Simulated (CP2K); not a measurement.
# PM3 run of SiCNCl2 (SMILES N#C[Si](Cl)Cl)

What is the vertical ionisation energy of SiCNCl2 at PM3? 

Program for the calculation: CP2K 2026.2.

## 1. The system as given

SiCNCl2: 5 atoms, total charge 0, spin state doublet. As SMILES, `N#C[Si](Cl)Cl`. The shape is that of a PBE0-D4/def2-TZVP optimisation.

Bond lengths: N1–C2 1.153 Å, C2–Si3 1.837 Å, Si3–Cl4 2.030 Å, Si3–Cl5 2.030 Å. Angles: N1–C2–Si3 173.8°, C2–Si3–Cl4 108.0°, C2–Si3–Cl5 108.0°, Cl4–Si3–Cl5 112.0°.

## 2. Energy and forces at PM3

Input file molecule.inp:

```
&GLOBAL
  PROJECT molecule
  RUN_TYPE ENERGY_FORCE
  PRINT_LEVEL MEDIUM
&END GLOBAL
&FORCE_EVAL
  METHOD QS
  &DFT
    CHARGE 0
    MULTIPLICITY 2
    LSD T
    &QS
      METHOD PM3
      EPS_DEFAULT 1.0E-10
      &SE
        &COULOMB
          CUTOFF [angstrom] 50
          RC_RANGE [angstrom] 0
        &END COULOMB
        &EXCHANGE
          CUTOFF [angstrom] 50
          RC_RANGE [angstrom] 0
        &END EXCHANGE
      &END SE
    &END QS
    &POISSON
      PERIODIC NONE
      POISSON_SOLVER ANALYTIC
    &END POISSON
    &SCF
      SCF_GUESS ATOMIC
      EPS_SCF 1.0E-06
      MAX_SCF 40
      &OT ON
        MINIMIZER DIIS
        PRECONDITIONER FULL_ALL
      &END OT
      &OUTER_SCF
        EPS_SCF 1.0E-06
        MAX_SCF 5
      &END OUTER_SCF
    &END SCF
    &PRINT
      &MOMENTS
        PERIODIC F
        REFERENCE COM
        MAX_MOMENT 1
      &END MOMENTS
      &MO_CUBES
        NLUMO 3
        NHOMO -1
        WRITE_CUBE F
      &END MO_CUBES
      &HIRSHFELD OFF
      &END HIRSHFELD
    &END PRINT
  &END DFT
  &SUBSYS
    &CELL
      ABC [angstrom] 13.2 13.5 12.5
      PERIODIC NONE
    &END CELL
    &COORD
      N      1.201600    -1.321300     1.493500
      C      0.679800    -0.711000     0.665600
      Si    -0.019800     0.182100    -0.779800
      Cl    -1.952900    -0.397300    -0.997900
      Cl     0.141100     2.173800    -0.422800
    &END COORD
    &TOPOLOGY
      &CENTER_COORDINATES
      &END CENTER_COORDINATES
    &END TOPOLOGY
  &END SUBSYS
  &PRINT
    &FORCES ON
    &END FORCES
  &END PRINT
&END FORCE_EVAL
```

Command:

```bash
$ OMP_NUM_THREADS=1 cp2k.psmp molecule.inp > molecule.out
```

Output:

```text
CP2K| version string:                                       CP2K version 2026.2
[...]
 GLOBAL| Method name                                                        CP2K
[...]
 GLOBAL| Run type                                                   ENERGY_FORCE
[...]
                             - Atoms:                                          5
[...]
                             - Spherical basis functions:                     20
[...]
 Number of electrons:                                                         14
[...]
     1 OT DIIS     0.15E+00    0.0     0.18815210       -31.9546135520 -3.20E+01
[...]
     5 OT DIIS     0.15E+00    0.0     0.00000064       -36.3116924004 -1.44E-09
  *** SCF run converged in     5 steps ***
  Core-core repulsion energy [eV]:                           1331.87060473316615
  Core Hamiltonian energy [eV]:                             -1513.06604000945435
  Two-electron integral energy [eV]:                        -1613.79193022296954
  Electronic energy [eV]:                                   -2319.96200512093901
  Total energy [eV]:                                         -988.09140038777309
  Atomic reference energy [eV]:                               986.54692252785776
  Heat of formation [kcal/mol]:                               -35.61650838577454
[...]
 SE_DIPOLE| Moment [Debye]         -0.05649928      -0.43470700       2.14870886
 SE_DIPOLE| Derivative [a.u.]       0.00000000       0.00000000       0.00000000
 *** WARNING in qs_scf_post_se.F:140 :: Printing of MO cube files not ***
 *** implemented for Semi-Empirical method.                           ***
 ENERGY| Total FORCE_EVAL ( QS ) energy [hartree]            -36.311692400488695
 FORCES| Atomic forces [hartree/bohr]
 FORCES|   Atom     x               y               z               |f|
 FORCES|      1  6.54392026E-03 -8.54743349E-03  1.43909237E-02   1.79716498E-02
 FORCES|      2 -1.39460393E-02  1.98646144E-02 -3.80433273E-02   4.51263744E-02
 FORCES|      3  4.18759927E-03 -9.70149023E-03  2.81445995E-02   3.00628239E-02
 FORCES|      4  3.26757296E-03  1.23150583E-03 -1.78981587E-03   3.92391137E-03
 FORCES|      5 -5.30531663E-05 -2.84719651E-03 -2.70238002E-03   3.92583754E-03
 FORCES| Sum     1.66533454E-16  5.55111512E-17  2.77555756E-17
 FORCES| Total atomic force                                       1.77722399E-16
[...]
```

It took 0.99 s on 1 thread of Arm Neoverse V1, shared host.

## 3. The singlet cation at the same level

Input file calc.inp:

```
&GLOBAL
  PROJECT calc
  RUN_TYPE ENERGY_FORCE
  PRINT_LEVEL MEDIUM
&END GLOBAL
&FORCE_EVAL
  METHOD QUICKSTEP
  &DFT
    CHARGE 1
    ! Quickstep
    &QS
      METHOD PM3
      EPS_DEFAULT 1.0E-10
      &SE
        &COULOMB
          CUTOFF [angstrom] 50
          RC_RANGE [angstrom] 0
        &END COULOMB
        &EXCHANGE
          CUTOFF [angstrom] 50
          RC_RANGE [angstrom] 0
        &END EXCHANGE
      &END SE
    &END QS
    &POISSON
      PERIODIC NONE
      POISSON_SOLVER ANALYTIC
    &END POISSON
    &SCF
      SCF_GUESS ATOMIC
      EPS_SCF 1.0E-06
      MAX_SCF 30
      &OT
        MINIMIZER DIIS
        PRECONDITIONER FULL_ALL
      &END OT
      &OUTER_SCF
        EPS_SCF 1.0E-06
        MAX_SCF 8
      &END OUTER_SCF
    &END SCF
    &PRINT
      &MOMENTS
        PERIODIC F
        REFERENCE COM
        MAX_MOMENT 1
      &END MOMENTS
      &MO_CUBES
        NLUMO 5
        NHOMO -1
        WRITE_CUBE F
      &END MO_CUBES
      &HIRSHFELD OFF
      &END HIRSHFELD
    &END PRINT
  &END DFT
  ! structure
  &SUBSYS
    &CELL
      ABC 13.2 13.5 12.5
      PERIODIC NONE
    &END CELL
    &COORD
      N      1.201600    -1.321300     1.493500
      C      0.679800    -0.711000     0.665600
      Si    -0.019800     0.182100    -0.779800
      Cl    -1.952900    -0.397300    -0.997900
      Cl     0.141100     2.173800    -0.422800
    &END COORD
    &TOPOLOGY
      &CENTER_COORDINATES
      &END CENTER_COORDINATES
    &END TOPOLOGY
  &END SUBSYS
  ! extra output
  &PRINT
    &FORCES ON
    &END FORCES
  &END PRINT
&END FORCE_EVAL
```

Command:

```bash
$ OMP_NUM_THREADS=1 cp2k.psmp calc.inp > calc.out
```

Output:

```text
CP2K| version string:                                       CP2K version 2026.2
[...]
 GLOBAL| Method name                                                        CP2K
[...]
 GLOBAL| Run type                                                   ENERGY_FORCE
[...]
                             - Atoms:                                          5
[...]
                             - Spherical basis functions:                     20
[...]
 Number of electrons:                                                         26
[...]
     1 OT DIIS     0.15E+00    0.0     0.44205602       -31.2319827566 -3.12E+01
[...]
     6 OT DIIS     0.15E+00    0.0     0.00000088       -35.9946266018 -7.11E-10
  *** SCF run converged in     6 steps ***
  Core-core repulsion energy [eV]:                           1331.87060473316615
  Core Hamiltonian energy [eV]:                             -1474.74819864774645
  Two-electron integral energy [eV]:                        -1673.17201464128516
  Electronic energy [eV]:                                   -2311.33420596838914
  Total energy [eV]:                                         -979.46360123522265
  Atomic reference energy [eV]:                               986.54692252785776
  Heat of formation [kcal/mol]:                               163.34528241933822
[...]
 SE_DIPOLE| Moment [Debye]         -1.45881566       0.17789031       4.51615962
 SE_DIPOLE| Derivative [a.u.]       0.00000000       0.00000000       0.00000000
 *** WARNING in qs_scf_post_se.F:140 :: Printing of MO cube files not ***
 *** implemented for Semi-Empirical method.                           ***
 ENERGY| Total FORCE_EVAL ( QS ) energy [hartree]            -35.994626601862308
 FORCES| Atomic forces [hartree/bohr]
 FORCES|   Atom     x               y               z               |f|
 FORCES|      1  5.34675755E-03 -8.31913451E-03  1.77292770E-02   2.03008147E-02
 FORCES|      2 -1.06161401E-02  2.24034630E-02 -6.15186627E-02   6.63261897E-02
 FORCES|      3 -2.13139013E-02  2.50941102E-03  6.64058861E-02   6.97876869E-02
 FORCES|      4  2.18079120E-02  2.16097945E-03 -8.96927342E-03   2.36791622E-02
 FORCES|      5  4.77537190E-03 -1.87547190E-02 -1.36472270E-02   2.36810149E-02
 FORCES| Sum    -5.55111512E-17 -5.55111512E-16 -3.05311332E-16
 FORCES| Total atomic force                                       6.35960131E-16
[...]
```

Wall time 0.56 s (1 thread of Arm Neoverse V1, shared host).

## 4. Outcome

Level: PM3.

| quantity | value |
| --- | --- |
| doublet SiCNCl2: total energy | -36.31169 Eh |
| doublet SiCNCl2: dipole moment | 2.19 D |
| doublet SiCNCl2: heat of formation at this unrelaxed shape | -35.6 kcal/mol |
| doublet SiCNCl2: largest force on an atom | 2.320 eV/Å |
| singlet cation: total energy | -35.99463 Eh |
| singlet cation: heat of formation at this unrelaxed shape | 163.3 kcal/mol |
| singlet cation: largest force on an atom | 3.589 eV/Å |
| vertical ionisation energy (to the singlet cation) | 8.628 eV |

In words: The vertical ionisation energy comes to 8.63 eV (832 kJ/mol). The largest force (doublet SiCNCl2) is 2.32 eV/Å: the shape isn't a stationary point for this species at this level. Only the singlet of the ionised species was computed; a triplet could lie lower. Mulliken charges (doublet SiCNCl2) run from -0.37 on C2 to +0.88 on Si3. Mulliken charges (singlet cation) run from -0.49 on C2 to +1.38 on Si3.
